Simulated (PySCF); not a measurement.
# One shape, several levels: doublet SiSe−

Aim: a comparison of 3 runs (UB3LYP/6-31G*, U-wB97M-V/aug-cc-pVTZ, UM06-2X/aug-cc-pVTZ) of doublet SiSe−. The job is set up through a Python script.

The results are computed with PySCF 2.14.0.

1 further run of the same task is left out (set aside as unsound or not needed).

### Step 1. The system as given

The species is SiSe− (2 atoms), meant as a doublet with charge -1. As SMILES of the parent species, `[Si][Se]`. Geometry: a GFN2-xTB relaxation, a rough one for these elements and not checked as a minimum. That shape belongs to the parent species and isn't relaxed for this state.

Bond lengths: Si1–Se2 2.125 Å.

### Step 2. The energy at UB3LYP/6-31G(d) (spherical functions) (run 1)

File run.py:

```python
from pyscf import gto, dft

mol = gto.M(
    atom=[
    ('Si', (0.000000, 0.000000, 0.000000)),
    ('Se', (0.000000, 0.000000, 2.124530)),
],
    charge=-1,
    max_memory=1860,
    spin=1,
    basis='6-31g*',
    verbose=3,
)

mf = dft.UKS(mol)
mf.xc = 'b3lyp'
mf.grids.level = 5
mf.conv_tol = 1e-10
mf.kernel()
if not mf.converged:
    mf = mf.newton().run(mf.mo_coeff, mf.mo_occ)

energy = mf.e_tot
print(f'total energy: {energy:.8f} hartree')
```

Launch:

```
OMP_NUM_THREADS=1 python run.py
```

Output:

```text
WARN: HOMO -0.109238877639724 >= LUMO -0.109238877639715

converged SCF energy = -2690.81212755935  <S^2> = 0.75287914  2S+1 = 2.0028771
total energy: -2690.81212756 hartree
```

Wall time 7.8 s (1 thread of Arm Neoverse V1, shared host); peak memory 0.27 GiB.

### Step 3. The energy at U-wB97M-V/aug-cc-pVTZ (run 2)

File input.py:

```python
from pyscf import gto, dft

system = gto.Mole()
system.atom = 'Si 0.000000 0.000000 0.000000; Se 0.000000 0.000000 2.124530'
system.spin = 1
system.basis = 'aug-cc-pvtz'
system.max_memory = 1860
system.verbose = 3
system.charge = -1
system.build()

myscf = dft.UKS(system)
myscf.xc = 'wb97m-v'
myscf.nlcgrids.level = 1
myscf.conv_tol = 1e-10
myscf.grids.level = 5
myscf.kernel()
if not myscf.converged:
    myscf = myscf.newton().run(myscf.mo_coeff, myscf.mo_occ)

e_tot = myscf.e_tot
print('E = %.10f Eh' % e_tot)
```

Launch:

```
OMP_NUM_THREADS=1 python input.py
```

Output:

```text
WARN: HOMO -0.0700707740682282 >= LUMO -0.0700707740682287

converged SCF energy = -2690.98608488831  <S^2> = 0.7532299  2S+1 = 2.0032273
E = -2690.9860848883 Eh
```

Wall time 1.8 min (1 thread of Arm Neoverse V1, shared host); peak memory 0.6 GiB.

### Step 4. A single-point energy at UM06-2X/aug-cc-pVTZ (run 3)

File input.py:

```python
from pyscf import gto, dft

molecule = gto.M(
    atom='''
Si     0.000000     0.000000     0.000000
Se     0.000000     0.000000     2.124530
''',
    max_memory=1860,
    charge=-1,
    spin=1,
    basis='aug-cc-pvtz',
    verbose=3,
)

ks = dft.UKS(molecule, xc='m06-2x')
ks.conv_tol = 1e-10
ks.grids.level = 5
ks.kernel()
if not ks.converged:
    ks = ks.newton().run(ks.mo_coeff, ks.mo_occ)

energy = ks.e_tot
print('Final energy', energy)
```

Launch:

```
OMP_NUM_THREADS=1 python input.py
```

Output:

```text
WARN: HOMO -0.0906406184135681 >= LUMO -0.0906406184135659

converged SCF energy = -2691.14436605504  <S^2> = 0.75482444  2S+1 = 2.0048186
Final energy -2691.144366055039
```

Wall time 77 s (1 thread of Arm Neoverse V1, shared host); peak memory 0.6 GiB.

### Step 5. Overview of the runs

| run | level | nlc grid | energy (Eh) | HOMO energy (eV) | LUMO energy (eV) | ⟨S²⟩ | wall time |
| --- | --- | --- | --- | --- | --- | --- | --- |
| 1 | UB3LYP/6-31G* (spherical functions) | – | -2690.812128 | 1.77 | 3.15 | 0.753 | 7.8 s |
| 2 | U-wB97M-V/aug-cc-pVTZ | 1 | -2690.986085 | -0.58 | 3.43 | 0.753 | 1.8 min |
| 3 | UM06-2X/aug-cc-pVTZ | – | -2691.144366 | 0.37 | 3.15 | 0.755 | 77 s |

### Step 6. Results

| quantity | value |
| --- | --- |
| run 3: total energy | -2691.14437 Eh |
| run 3: HOMO energy (highest over α and β) | 0.37 eV |
| run 3: LUMO energy (lowest over α and β) | 3.15 eV |
| run 3: ⟨S²⟩ | 0.755 |

What this shows: Totals of different functionals can't be ranked against each other. In runs 1, 3 the HOMO lies above zero, so the outermost electron may be held by the basis alone. All runs together took 3.3 min, the longest 1.8 min.
